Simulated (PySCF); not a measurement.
# C₄H₉Ga: NMR shifts at several levels of theory

Aim: compute the NMR shifts of C₄H₉Ga (`C=[C]([GaH2])CC`) at several levels, and see how far they spread and what each costs.

Programs: PySCF 2.14.0, with density-fitted response routines of our own. Each step states its level of theory. These are calculated values for one molecule in the gas phase, unless marked as measured. Atoms count from 0, in the outputs and in this text.

### Step 1. The starting structure

14 atoms, charge 0, multiplicity 1; geometry from: GFN2-xTB. The atoms were then displaced at random by about 0.01 Å, so the start is not that level's minimum.

Bonds of the start (Å): C0–C1 1.36, C1–Ga2 2.02, C1–C3 1.47, C3–C4 1.54, C0–H5 1.07, C0–H6 1.06, Ga2–H7 1.58, Ga2–H8 1.61, C3–H9 1.12, C3–H10 1.09, C4–H11 1.08, C4–H12 1.10, C4–H13 1.08.

### Step 2. Optimising the geometry at PBE0-D3(BJ)/def2-SVP

Job settings and geometry (Å):

```
{"job": {"xc": "PBE0", "basis": "def2-SVP", "d3": "d3bj", "grid": 1, "shake": 0.01, "kind": "geom"}, "charge": 0, "multiplicity": 1}
C      1.415680    -1.296190     0.751220
C      0.546530    -0.446750     0.136560
Ga     1.367070     1.338620    -0.327520
C     -0.858710    -0.768380    -0.131620
C     -1.706360     0.507070    -0.273060
H      2.424250    -0.965540     0.907640
H      1.135270    -2.260570     1.097050
H      0.746210     2.620520    -1.004460
H      2.917850     1.470570     0.086260
H     -1.298180    -1.399620     0.683410
H     -0.968350    -1.345360    -1.050560
H     -2.754710     0.302440    -0.403270
H     -1.618710     1.131800     0.629830
H     -1.355000     1.096330    -1.109230
```

Run with:

```bash
$ OMP_NUM_THREADS=1 python probes_run.py task.json out
```

This one command runs all jobs of the session in turn.

Log:

```text
step   0  E = -2081.84110190  max force = 0.037768
step   1  E = -2081.84808723  max force = 0.003231
step   2  E = -2081.84832206  max force = 0.002684
step   3  E = -2081.84862397  max force = 0.001490
step   4  E = -2081.84887498  max force = 0.001364
step   5  E = -2081.84951447  max force = 0.004466
step   6  E = -2081.84993268  max force = 0.005014
step   7  E = -2081.85046824  max force = 0.002730
step   8  E = -2081.85065195  max force = 0.000572
step   9  E = -2081.85065923  max force = 0.000248
optimisation converged
```

Run time: 72 s. Hardware: 1 thread of Arm Neoverse V2, shared host; peak memory 0.57 GiB.

Along the way:

```tsv
step	energy from step 0 (eV)	largest force component (eV/Å)
0	0.0000	1.9421
1	-0.1901	0.1661
2	-0.1965	0.1380
3	-0.2047	0.0766
4	-0.2115	0.0701
5	-0.2289	0.2297
6	-0.2403	0.2578
7	-0.2549	0.1404
8	-0.2599	0.0294
9	-0.2601	0.0128
```

Distances of close pairs at the start and the end, largest changes first:

```tsv
bond	before (Å)	after (Å)	change (Å)
C1–Ga2	2.019	1.963	-0.056
C1–C3	1.466	1.506	+0.040
C0–H6	1.062	1.100	+0.038
Ga2–H8	1.610	1.573	-0.037
C4–H11	1.076	1.101	+0.025
C0–H5	1.073	1.096	+0.023
C4–H13	1.082	1.103	+0.021
C0–C1	1.362	1.344	-0.018
```

The next job starts from the end point, and lists it.

```tsv
at the end point	value
point group (found at 0.08 Å tolerance)	C1
rotational constants (GHz, main isotopes)	4.638, 2.022, 1.513
dipole moment (D)	0.92
```

### Step 3. Nuclear shieldings: HF/pcSseg-1

Job settings and geometry (Å):

```
{"job": {"kind": "nmr", "xc": "HF", "basis": "pcSseg-1", "pop": false}, "charge": 0, "multiplicity": 1}
C      1.261050    -1.134870     0.945804
C      0.618153    -0.346241     0.067276
Ga     1.606536     1.206206    -0.614540
C     -0.790470    -0.641263    -0.376362
C     -1.781642     0.437216     0.050065
H      2.280272    -0.920873     1.286114
H      0.792921    -2.037696     1.364656
H      0.997192     2.155663    -1.713506
H      3.051175     1.456700    -0.043486
H     -1.112147    -1.621193     0.019840
H     -0.815666    -0.730564    -1.477163
H     -2.802331     0.200814    -0.287367
H     -1.802275     0.542469     1.145929
H     -1.512192     1.418442    -0.374534
```

With the program's defaults for keys left out, this is: GIAO HF/pcSseg-1 NMR shielding, non-relativistic, gas phase.

Log:

```text
final grid: 106472 points
cycle   1  E = -2079.5951004413  dE = -2.559e-02  |g| = 5.453e-01  |ddm| = 3.194e+00
cycle   2  E = -2079.6519234149  dE = -5.682e-02  |g| = 2.993e-01  |ddm| = 5.842e-01
cycle   3  E = -2079.6606470744  dE = -8.724e-03  |g| = 7.218e-02  |ddm| = 1.847e-01
cycle   4  E = -2079.6619759324  dE = -1.329e-03  |g| = 8.300e-03  |ddm| = 1.038e-01
cycle   5  E = -2079.6620042599  dE = -2.833e-05  |g| = 2.602e-03  |ddm| = 1.573e-02
cycle   6  E = -2079.6620071029  dE = -2.843e-06  |g| = 6.413e-04  |ddm| = 3.734e-03
cycle   7  E = -2079.6620073898  dE = -2.869e-07  |g| = 1.583e-04  |ddm| = 1.445e-03
cycle   8  E = -2079.6620074165  dE = -2.673e-08  |g| = 5.649e-05  |ddm| = 4.090e-04
cycle   9  E = -2079.6620074196  dE = -3.072e-09  |g| = 1.864e-05  |ddm| = 1.498e-04
cycle  10  E = -2079.6620074199  dE = -3.402e-10  |g| = 8.850e-06  |ddm| = 4.888e-05
converged SCF energy = -2079.6620074199

GIAO shielding tensors (ppm)
atom      isotropic    diamagn.    paramagn.     s11        s22        s33       span
  0 C       46.380     253.703    -207.323    -86.572     78.839    146.874    233.446
  1 C       20.151     263.611    -243.460   -105.654    -17.725    183.831    289.485
  2 Ga    1423.167    2637.419   -1214.251   1350.729   1392.395   1526.379    175.650
  3 C      157.785     241.765     -83.980    145.753    150.832    176.771     31.018
  4 C      172.121     246.213     -74.092    160.585    167.059    188.718     28.133
  5 H       25.742      31.056      -5.313     22.467     23.525     31.234      8.767
  6 H       25.304      31.285      -5.981     21.698     24.330     29.884      8.186
  7 H       26.329      28.331      -2.002     21.242     22.466     35.280     14.039
  8 H       26.579      28.690      -2.111     21.766     22.002     35.971     14.205
  9 H       29.662      31.643      -1.980     25.318     28.894     34.776      9.459
 10 H       29.431      30.857      -1.426     26.078     27.676     34.538      8.460
 11 H       30.348      29.013       1.334     26.001     27.049     37.993     11.992
 12 H       30.886      30.262       0.624     27.028     29.013     36.617      9.590
 13 H       30.385      30.535      -0.150     25.761     29.984     35.411      9.650
```

Run time: 7.5 s. Hardware: 1 thread of Arm Neoverse V2, shared host; peak memory 0.86 GiB.

The references, computed at this level on geometries of the same kind, shield at (ppm): 1H TMS 31.69, 13C TMS 190.8, 71Ga GaH4- 1839. Their shielding less the atom's gives the shift. The references are single molecules in the gas phase. Shifts against hydride references such as AlH4− lie on their own scale. Atoms listed in one row are averaged.

```tsv
atoms	environment	σ (ppm)	δ (ppm)
C1	fully substituted alkene carbon	20.2	170.7
C0	terminal =CH2 carbon	46.4	144.5
C3	allylic sp3 CH2	157.8	33.1
C4	methyl carbon	172.1	18.7
H6	hydrogen on a terminal =CH2 carbon	25.30	6.38
H5	hydrogen on a terminal =CH2 carbon	25.74	5.94
H7, H8	hydrogen on a Ga bonded to C	26.45	5.23
H9, H10	hydrogen on an allylic sp3 CH2	29.55	2.14
H11, H12, H13	hydrogen on a methyl carbon	30.54	1.15
Ga2	Ga bonded to C, 2 H	1423	416
```

### Step 4. Nuclear shieldings: LDA/pcSseg-1

The job, as its differences from that of step 3:

```diff
@@ -1,2 +1,2 @@
-{"job": {"kind": "nmr", "xc": "HF", "basis": "pcSseg-1", "pop": false}, "charge": 0, "multiplicity": 1}
+{"job": {"kind": "nmr", "xc": "LDA", "basis": "pcSseg-1", "pop": false}, "charge": 0, "multiplicity": 1}
 C      1.261050    -1.134870     0.945804
```

Level: GIAO LDA/pcSseg-1 NMR shielding, non-relativistic, gas phase.

Log:

```text
coarse grid: 50384 points
cycle   1  E = -2077.7142107196  dE = -3.228e-01  |g| = 1.476e+00  |ddm| = 3.413e+00
cycle   2  E = -2077.0644610554  dE =  6.497e-01  |g| = 2.321e+00  |ddm| = 2.224e+00
cycle   3  E = -2077.8836007788  dE = -8.191e-01  |g| = 3.763e-01  |ddm| = 1.965e+00
cycle   4  E = -2077.9277393875  dE = -4.414e-02  |g| = 1.417e-01  |ddm| = 5.519e-01
cycle   5  E = -2077.9305774861  dE = -2.838e-03  |g| = 8.893e-02  |ddm| = 1.836e-01
cycle   6  E = -2077.9323618330  dE = -1.784e-03  |g| = 3.421e-02  |ddm| = 9.013e-02
cycle   7  E = -2077.9326884780  dE = -3.266e-04  |g| = 4.932e-03  |ddm| = 4.033e-02
cycle   8  E = -2077.9326939933  dE = -5.515e-06  |g| = 2.016e-03  |ddm| = 5.854e-03
final grid: 106472 points
cycle   9  E = -2077.9327751433  dE =  1.557e-06  |g| = 3.506e-03  |ddm| = 5.027e-03
cycle  10  E = -2077.9327689954  dE =  6.148e-06  |g| = 6.443e-03  |ddm| = 7.664e-03
cycle  11  E = -2077.9327773002  dE = -8.305e-06  |g| = 1.171e-03  |ddm| = 5.362e-03
cycle  12  E = -2077.9327776666  dE = -3.664e-07  |g| = 8.550e-05  |ddm| = 9.198e-04
cycle  13  E = -2077.9327776688  dE = -2.216e-09  |g| = 2.008e-05  |ddm| = 1.224e-04
cycle  14  E = -2077.9327776689  dE = -1.260e-10  |g| = 2.330e-06  |ddm| = 2.398e-05
converged SCF energy = -2077.9327776689

GIAO shielding tensors (ppm)
atom      isotropic    diamagn.    paramagn.     s11        s22        s33       span
  0 C       32.514     254.350    -221.836    -71.569     40.605    128.507    200.076
  1 C       -6.890     260.545    -267.435   -115.088    -59.694    154.113    269.202
  2 Ga     964.885    2638.364   -1673.479    770.049    829.764   1294.842    524.793
  3 C      140.118     246.645    -106.528    124.068    131.390    164.896     40.828
  4 C      162.833     248.736     -85.903    150.660    155.124    182.715     32.055
  5 H       24.711      30.044      -5.334     21.992     22.866     29.274      7.281
  6 H       24.254      30.493      -6.239     21.271     24.075     27.416      6.145
  7 H       23.739      27.201      -3.462     19.074     20.356     31.786     12.712
  8 H       24.173      27.538      -3.365     19.110     20.765     32.645     13.535
  9 H       28.643      30.876      -2.234     24.862     28.040     33.026      8.165
 10 H       27.996      29.977      -1.981     25.083     26.566     32.341      7.258
 11 H       29.504      28.146       1.358     25.459     26.506     36.549     11.090
 12 H       30.050      29.828       0.222     26.488     28.284     35.379      8.891
 13 H       29.453      29.980      -0.528     25.290     28.908     34.160      8.870
```

Wall time 17 s (1 thread of Arm Neoverse V2, shared host); peak memory 0.86 GiB.

Key values: δ C1 187.6, C0 148.2, C3 40.6, C4 17.9, H7 6.87, H6 6.57 ppm (means over like atoms).

### Step 5. Nuclear shieldings: PBE/pcSseg-1

The job, as its differences from that of step 4:

```diff
@@ -1,2 +1,2 @@
-{"job": {"kind": "nmr", "xc": "LDA", "basis": "pcSseg-1", "pop": false}, "charge": 0, "multiplicity": 1}
+{"job": {"kind": "nmr", "xc": "PBE", "basis": "pcSseg-1", "pop": false}, "charge": 0, "multiplicity": 1}
 C      1.261050    -1.134870     0.945804
```

Level: GIAO PBE/pcSseg-1 NMR shielding, non-relativistic, gas phase.

Log:

```text
coarse grid: 50384 points
cycle   1  E = -2081.7220818801  dE = -3.293e-01  |g| = 1.388e+00  |ddm| = 3.419e+00
cycle   2  E = -2081.1732975324  dE =  5.488e-01  |g| = 2.166e+00  |ddm| = 2.149e+00
cycle   3  E = -2081.8845807968  dE = -7.113e-01  |g| = 3.282e-01  |ddm| = 1.836e+00
cycle   4  E = -2081.9176897263  dE = -3.311e-02  |g| = 1.313e-01  |ddm| = 4.952e-01
cycle   5  E = -2081.9203509160  dE = -2.661e-03  |g| = 7.902e-02  |ddm| = 1.645e-01
cycle   6  E = -2081.9218064822  dE = -1.456e-03  |g| = 2.832e-02  |ddm| = 8.069e-02
cycle   7  E = -2081.9220296688  dE = -2.232e-04  |g| = 3.858e-03  |ddm| = 3.345e-02
cycle   8  E = -2081.9220330121  dE = -3.343e-06  |g| = 1.586e-03  |ddm| = 4.736e-03
final grid: 106472 points
cycle   9  E = -2081.9221120350  dE =  8.809e-07  |g| = 2.680e-03  |ddm| = 4.257e-03
cycle  10  E = -2081.9221084229  dE =  3.612e-06  |g| = 4.877e-03  |ddm| = 5.981e-03
cycle  11  E = -2081.9221133037  dE = -4.881e-06  |g| = 9.372e-04  |ddm| = 4.205e-03
cycle  12  E = -2081.9221135396  dE = -2.359e-07  |g| = 5.927e-05  |ddm| = 7.359e-04
cycle  13  E = -2081.9221135406  dE = -1.006e-09  |g| = 1.454e-05  |ddm| = 8.159e-05
cycle  14  E = -2081.9221135407  dE = -6.276e-11  |g| = 2.117e-06  |ddm| = 1.863e-05
converged SCF energy = -2081.9221135407

GIAO shielding tensors (ppm)
atom      isotropic    diamagn.    paramagn.     s11        s22        s33       span
  0 C       38.664     253.682    -215.018    -64.628     50.864    129.757    194.385
  1 C        2.653     260.610    -257.957   -101.368    -46.634    155.962    257.329
  2 Ga    1071.398    2638.500   -1567.102    925.041    963.811   1325.343    400.302
  3 C      139.846     245.848    -106.003    125.053    131.695    162.789     37.737
  4 C      160.949     247.738     -86.789    149.415    153.346    180.087     30.672
  5 H       25.161      30.495      -5.334     22.357     23.343     29.783      7.426
  6 H       24.738      31.028      -6.291     21.693     24.544     27.976      6.283
  7 H       24.605      27.922      -3.317     19.876     21.103     32.835     12.959
  8 H       25.011      28.210      -3.198     19.925     21.417     33.692     13.768
  9 H       29.039      31.265      -2.226     25.373     28.477     33.267      7.894
 10 H       28.457      30.376      -1.919     25.581     27.118     32.673      7.091
 11 H       29.863      28.425       1.438     25.994     26.965     36.628     10.634
 12 H       30.429      30.238       0.191     27.048     28.708     35.532      8.484
 13 H       29.843      30.406      -0.563     25.822     29.430     34.277      8.454
```

It took 21 s on 1 thread of Arm Neoverse V2, shared host; peak memory 0.79 GiB.

Key values: δ C1 177.4, C0 141.4, C3 40.2, C4 19.1, H6 6.46, H7 6.39 ppm (means over like atoms).

### Step 6. NMR shieldings: BLYP/pcSseg-1

The job, as its differences from that of step 5:

```diff
@@ -1,2 +1,2 @@
-{"job": {"kind": "nmr", "xc": "PBE", "basis": "pcSseg-1", "pop": false}, "charge": 0, "multiplicity": 1}
+{"job": {"kind": "nmr", "xc": "BLYP", "basis": "pcSseg-1", "pop": false}, "charge": 0, "multiplicity": 1}
 C      1.261050    -1.134870     0.945804
```

With the program's defaults for keys left out, this is: GIAO BLYP/pcSseg-1 NMR shielding, non-relativistic, gas phase.

Log:

```text
coarse grid: 50384 points
cycle   1  E = -2082.2061777235  dE = -3.143e-01  |g| = 1.427e+00  |ddm| = 3.438e+00
cycle   2  E = -2081.5295146342  dE =  6.767e-01  |g| = 2.298e+00  |ddm| = 2.286e+00
cycle   3  E = -2082.3711480745  dE = -8.416e-01  |g| = 3.809e-01  |ddm| = 2.012e+00
cycle   4  E = -2082.4169006180  dE = -4.575e-02  |g| = 1.415e-01  |ddm| = 5.578e-01
cycle   5  E = -2082.4194867593  dE = -2.586e-03  |g| = 9.381e-02  |ddm| = 1.855e-01
cycle   6  E = -2082.4215335730  dE = -2.047e-03  |g| = 3.306e-02  |ddm| = 9.438e-02
cycle   7  E = -2082.4218438906  dE = -3.103e-04  |g| = 4.628e-03  |ddm| = 4.018e-02
cycle   8  E = -2082.4218486937  dE = -4.803e-06  |g| = 1.919e-03  |ddm| = 5.523e-03
final grid: 106472 points
cycle   9  E = -2082.4219161690  dE =  1.456e-06  |g| = 3.314e-03  |ddm| = 5.017e-03
cycle  10  E = -2082.4219102383  dE =  5.931e-06  |g| = 6.119e-03  |ddm| = 7.562e-03
cycle  11  E = -2082.4219181494  dE = -7.911e-06  |g| = 1.198e-03  |ddm| = 5.342e-03
cycle  12  E = -2082.4219185318  dE = -3.823e-07  |g| = 6.333e-05  |ddm| = 9.216e-04
cycle  13  E = -2082.4219185330  dE = -1.240e-09  |g| = 1.488e-05  |ddm| = 9.689e-05
cycle  14  E = -2082.4219185331  dE = -6.412e-11  |g| = 2.394e-06  |ddm| = 1.861e-05
converged SCF energy = -2082.4219185331

GIAO shielding tensors (ppm)
atom      isotropic    diamagn.    paramagn.     s11        s22        s33       span
  0 C       34.970     253.213    -218.244    -69.000     49.072    124.837    193.837
  1 C       -5.616     259.446    -265.062   -111.428    -55.908    150.488    261.916
  2 Ga    1054.465    2638.513   -1584.048    903.222    942.206   1317.969    414.747
  3 C      134.056     245.459    -111.403    118.728    126.177    157.263     38.536
  4 C      155.385     246.522     -91.137    143.480    147.558    175.117     31.637
  5 H       25.462      30.607      -5.145     22.750     23.644     29.993      7.243
  6 H       25.040      31.218      -6.178     22.075     24.848     28.197      6.122
  7 H       24.776      28.343      -3.568     20.066     21.297     32.965     12.899
  8 H       25.197      28.570      -3.373     20.142     21.625     33.824     13.682
  9 H       29.238      31.290      -2.053     25.730     28.781     33.202      7.472
 10 H       28.628      30.462      -1.834     25.896     27.405     32.583      6.687
 11 H       30.007      28.410       1.598     26.320     27.232     36.470     10.150
 12 H       30.582      30.422       0.160     27.373     28.944     35.430      8.057
 13 H       29.985      30.647      -0.662     26.131     29.644     34.180      8.049
```

Wall time 21 s (1 thread of Arm Neoverse V2, shared host); peak memory 0.79 GiB.

This run: δ C1 180.9, C0 140.3, C3 41.3, C4 19.9, H7 6.37, H6 6.32 ppm (means over like atoms).

### Step 7. Shielding tensors: BP86/pcSseg-1

The job, as its differences from that of step 6:

```diff
@@ -1,2 +1,2 @@
-{"job": {"kind": "nmr", "xc": "BLYP", "basis": "pcSseg-1", "pop": false}, "charge": 0, "multiplicity": 1}
+{"job": {"kind": "nmr", "xc": "BP86", "basis": "pcSseg-1", "pop": false}, "charge": 0, "multiplicity": 1}
 C      1.261050    -1.134870     0.945804
```

Method: GIAO BP86/pcSseg-1 NMR shielding, non-relativistic, gas phase.

Log:

```text
coarse grid: 50384 points
cycle   1  E = -2082.5073257580  dE = -3.262e-01  |g| = 1.383e+00  |ddm| = 3.418e+00
cycle   2  E = -2081.9779041312  dE =  5.294e-01  |g| = 2.153e+00  |ddm| = 2.087e+00
cycle   3  E = -2082.6691605659  dE = -6.913e-01  |g| = 3.193e-01  |ddm| = 1.786e+00
cycle   4  E = -2082.7004998746  dE = -3.134e-02  |g| = 1.299e-01  |ddm| = 4.839e-01
cycle   5  E = -2082.7032723708  dE = -2.772e-03  |g| = 7.476e-02  |ddm| = 1.589e-01
cycle   6  E = -2082.7045607309  dE = -1.288e-03  |g| = 2.792e-02  |ddm| = 7.708e-02
cycle   7  E = -2082.7047771110  dE = -2.164e-04  |g| = 3.817e-03  |ddm| = 3.237e-02
cycle   8  E = -2082.7047806377  dE = -3.527e-06  |g| = 1.526e-03  |ddm| = 4.658e-03
final grid: 106472 points
cycle   9  E = -2082.7048468720  dE =  8.487e-07  |g| = 2.551e-03  |ddm| = 4.105e-03
cycle  10  E = -2082.7048439408  dE =  2.931e-06  |g| = 4.555e-03  |ddm| = 5.531e-03
cycle  11  E = -2082.7048481101  dE = -4.169e-06  |g| = 8.536e-04  |ddm| = 3.869e-03
cycle  12  E = -2082.7048482607  dE = -1.506e-07  |g| = 5.441e-05  |ddm| = 6.767e-04
cycle  13  E = -2082.7048482615  dE = -8.495e-10  |g| = 1.280e-05  |ddm| = 7.335e-05
converged SCF energy = -2082.7048482615

GIAO shielding tensors (ppm)
atom      isotropic    diamagn.    paramagn.     s11        s22        s33       span
  0 C       38.405     254.066    -215.662    -64.736     50.722    129.228    193.964
  1 C        2.262     260.911    -258.649   -101.142    -46.820    154.749    255.891
  2 Ga    1059.289    2638.592   -1579.303    909.324    947.674   1320.868    411.544
  3 C      139.603     246.247    -106.645    124.900    131.396    162.512     37.611
  4 C      160.435     248.109     -87.675    149.040    152.985    179.278     30.238
  5 H       25.238      30.524      -5.286     22.444     23.422     29.848      7.404
  6 H       24.806      31.066      -6.260     21.797     24.574     28.046      6.250
  7 H       24.619      27.973      -3.353     19.900     21.120     32.839     12.939
  8 H       25.022      28.255      -3.233     19.935     21.437     33.692     13.757
  9 H       29.106      31.331      -2.226     25.440     28.556     33.320      7.880
 10 H       28.540      30.471      -1.931     25.674     27.217     32.731      7.056
 11 H       29.922      28.469       1.453     26.068     27.020     36.678     10.610
 12 H       30.473      30.334       0.139     27.097     28.760     35.560      8.462
 13 H       29.902      30.520      -0.618     25.889     29.507     34.311      8.423
```

Run time: 20 s. Hardware: 1 thread of Arm Neoverse V2, shared host; peak memory 0.98 GiB.

In short: δ C1 177.5, C0 141.3, C3 40.1, C4 19.3, H6 6.46, H7 6.45 ppm (means over like atoms).

### Step 8. Nuclear shieldings: OPBE/pcSseg-1

The job, as its differences from that of step 7:

```diff
@@ -1,2 +1,2 @@
-{"job": {"kind": "nmr", "xc": "BP86", "basis": "pcSseg-1", "pop": false}, "charge": 0, "multiplicity": 1}
+{"job": {"kind": "nmr", "xc": "OPBE", "basis": "pcSseg-1", "pop": false}, "charge": 0, "multiplicity": 1}
 C      1.261050    -1.134870     0.945804
```

Level: GIAO OPBE/pcSseg-1 NMR shielding, non-relativistic, gas phase.

Log:

```text
coarse grid: 50384 points
cycle   1  E = -2082.7733299419  dE = -4.006e-01  |g| = 1.057e+00  |ddm| = 3.400e+00
cycle   2  E = -2082.5021878218  dE =  2.711e-01  |g| = 1.570e+00  |ddm| = 1.786e+00
cycle   3  E = -2082.8949477226  dE = -3.928e-01  |g| = 1.888e-01  |ddm| = 1.377e+00
cycle   4  E = -2082.9047386635  dE = -9.791e-03  |g| = 8.583e-02  |ddm| = 3.093e-01
cycle   5  E = -2082.9065200955  dE = -1.781e-03  |g| = 2.173e-02  |ddm| = 9.989e-02
cycle   6  E = -2082.9065985292  dE = -7.843e-05  |g| = 1.311e-02  |ddm| = 2.855e-02
cycle   7  E = -2082.9066429591  dE = -4.443e-05  |g| = 2.951e-03  |ddm| = 1.349e-02
cycle   8  E = -2082.9066454191  dE = -2.460e-06  |g| = 7.478e-04  |ddm| = 3.654e-03
final grid: 106472 points
cycle   9  E = -2082.9067344780  dE =  2.341e-08  |g| = 1.036e-03  |ddm| = 3.073e-03
cycle  10  E = -2082.9067340909  dE =  3.871e-07  |g| = 1.692e-03  |ddm| = 2.009e-03
cycle  11  E = -2082.9067346748  dE = -5.839e-07  |g| = 3.034e-04  |ddm| = 1.291e-03
cycle  12  E = -2082.9067347006  dE = -2.576e-08  |g| = 2.926e-05  |ddm| = 2.737e-04
cycle  13  E = -2082.9067347008  dE = -2.001e-10  |g| = 8.014e-06  |ddm| = 4.185e-05
converged SCF energy = -2082.9067347008

GIAO shielding tensors (ppm)
atom      isotropic    diamagn.    paramagn.     s11        s22        s33       span
  0 C       49.192     253.622    -204.430    -52.615     61.958    138.232    190.847
  1 C       21.602     262.400    -240.799    -77.848    -21.994    164.646    242.494
  2 Ga    1162.667    2639.508   -1476.841   1054.385   1092.706   1340.909    286.524
  3 C      147.202     245.574     -98.373    134.220    139.240    168.145     33.925
  4 C      166.883     248.454     -81.571    156.451    159.729    184.469     28.018
  5 H       25.088      30.631      -5.543     22.148     23.314     29.803      7.655
  6 H       24.725      31.128      -6.403     21.520     24.467     28.188      6.667
  7 H       25.109      27.878      -2.769     20.300     21.467     33.558     13.258
  8 H       25.447      28.161      -2.714     20.369     21.578     34.395     14.026
  9 H       29.026      31.399      -2.374     25.211     28.344     33.523      8.313
 10 H       28.565      30.457      -1.892     25.507     27.121     33.068      7.561
 11 H       29.940      28.597       1.343     25.974     26.977     36.869     10.895
 12 H       30.480      30.223       0.257     26.987     28.675     35.778      8.791
 13 H       29.923      30.353      -0.430     25.747     29.524     34.499      8.752
```

It took 20 s on 1 thread of Arm Neoverse V2, shared host; peak memory 0.98 GiB.

In short: δ C1 163.5, C0 135.9, C3 37.9, C4 18.3, H6 6.50, H5 6.14 ppm.

(Continued in part 2 of 2.)
